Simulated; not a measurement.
# Ba3Br2: one candidate structure

Where does Ba3Br2 go from the start given, anti-tetradymite type (R-3m, No. 166)?

Program: an electronic-structure code. Level of theory: DFT PBE, scalar-relativistic, plane waves, PAW. These are calculated values, not measurements.

**1. Starting point**

It takes space group R-3m (No. 166, trigonal). The conventional cell has a = 4.432 Å, b = 4.432 Å, c = 30.816 Å, α = 90.00°, β = 90.00°, γ = 120.00°. Around Ba (site symmetry -3m) lie 6 Br at 3.28 Å. Ba (site symmetry 3m) is surrounded by 3 Br at 3.11 Å. Around Br (site symmetry 3m) lie 6 Ba at 3.11 to 3.28 Å.

Coordinates:

```cif
data_structure
_symmetry_space_group_name_H-M 'P 1'
_symmetry_Int_Tables_number 1
_cell_length_a 10.5861
_cell_length_b 10.5861
_cell_length_c 10.5861
_cell_angle_alpha 24.166
_cell_angle_beta 24.166
_cell_angle_gamma 24.166
_cell_volume 174.74
loop_
_atom_site_label
_atom_site_type_symbol
_atom_site_fract_x
_atom_site_fract_y
_atom_site_fract_z
_atom_site_occupancy
Ba1 Ba 0.00000 0.00000 0.00000 1
Ba2 Ba 0.20950 0.20950 0.20950 1
Ba3 Ba 0.79050 0.79050 0.79050 1
Br1 Br 0.40000 0.40000 0.40000 1
Br2 Br 0.60000 0.60000 0.60000 1
```

**2. Quick check of gap, pressure and forces**

Contents of input.yaml:

```yaml
crystal:
  lattice:
    - [2.2159713432, 1.2793916515, 10.2721512396]
    - [-2.2159713432, 1.2793916515, 10.2721512396]
    - [0.0, -2.558783303, 10.2721512396]
  atoms:
    - { symbol: Ba, position: [0.0, 0.0, 0.0] }
    - { symbol: Ba, position: [0.2095, 0.2095, 0.2095] }
    - { symbol: Ba, position: [0.7905, 0.7905, 0.7905] }
    - { symbol: Br, position: [0.4, 0.4, 0.4] }
    - { symbol: Br, position: [0.6, 0.6, 0.6] }
basis:
  ecutwfc: 420
kpoints:
  mp_grid: { grid: [6, 6, 6] }
hamiltonian:
  xc: pbe
scf:
  occupations: { method: gaussian, width: 0.1 }
  lower_state_search: "off"
output:
  forces: true
  stress: true
  eigenvalues: true
```

Launch:

```sh
dft run input.yaml --threads 1 --pin off --max-ram 2560MiB --backend cpu --events-out ev --progress --plain --runs-dir out
```

Output (excerpt; [...] marks lines left out):

```text
Warning: RAYON_NUM_THREADS=1 ignored (pool sized by the plan → 1); use --threads N
[...]
Pseudopotentials: kind: paw
Pseudopotential: Ba, paw, valence charge 10, recommended cutoff 420 eV (normal), Ba.paw
Pseudopotential: Br, paw, valence charge 7, recommended cutoff 420 eV (normal), Br.paw
Functional definition: PBE
[...]
Crystal: 5 atoms, lattice volume = 174.735 Å³
Basis set: ecut = 420 eV, 3455 PW (Γ), FFT grids on a1−a3, a2−a3, a3, exchange–correlation on 60×60×144 points (8 copies of the dense FFT grid, shifted against one another)
Bands: 27, of which v1, the nominal top of the filled ones, is band 22 counted from 1 (21 counted from 0)
Symmetry: 12 space group operations
[...]
SCF converged after 7 iterations
Free energy (F): -23420.208449 eV
[...]
E sigma→0 (E₀):  -23420.189799 eV
Entropy (-TS):   -0.037300 eV (-7.460 meV/atom)
Fermi energy:    9.702621 eV
[...]
--- Forces (eV/Å), atoms counted from 1 ---
  atom   1  Ba     0.00000000     0.00000000     0.00000000
  atom   2  Ba    -0.00000000     0.00000000    -0.35063497
  atom   3  Ba     0.00000000    -0.00000000     0.35063497
  atom   4  Br     0.00000000     0.00000000    -0.97099957
  atom   5  Br    -0.00000000    -0.00000000     0.97099957
[...]
--- Stress (GPa, compression-positive) ---
        3.755920       0.000000      -0.000000
        0.000000       3.755920      -0.000000
       -0.000000      -0.000000       5.505205
  P = ⅓ Tr σ = 4.3390 GPa (43.390 kbar)
--- Band table (eV; the first three rows and the last of 32) ---
[... band rows left out ...]
[...]
```

Run time: 5 s. Hardware: 1 thread of Intel Xeon 6975P-C (Granite Rapids), shared host; peak memory 0.47 GiB.

From the probe: pressure 4.3 GPa, largest force 0.97 eV/Å, gap on this mesh none (metal). With stress or forces this large, a rough relaxation on a coarse mesh goes ahead of the careful one.

(Continued in part 2 of 3.)
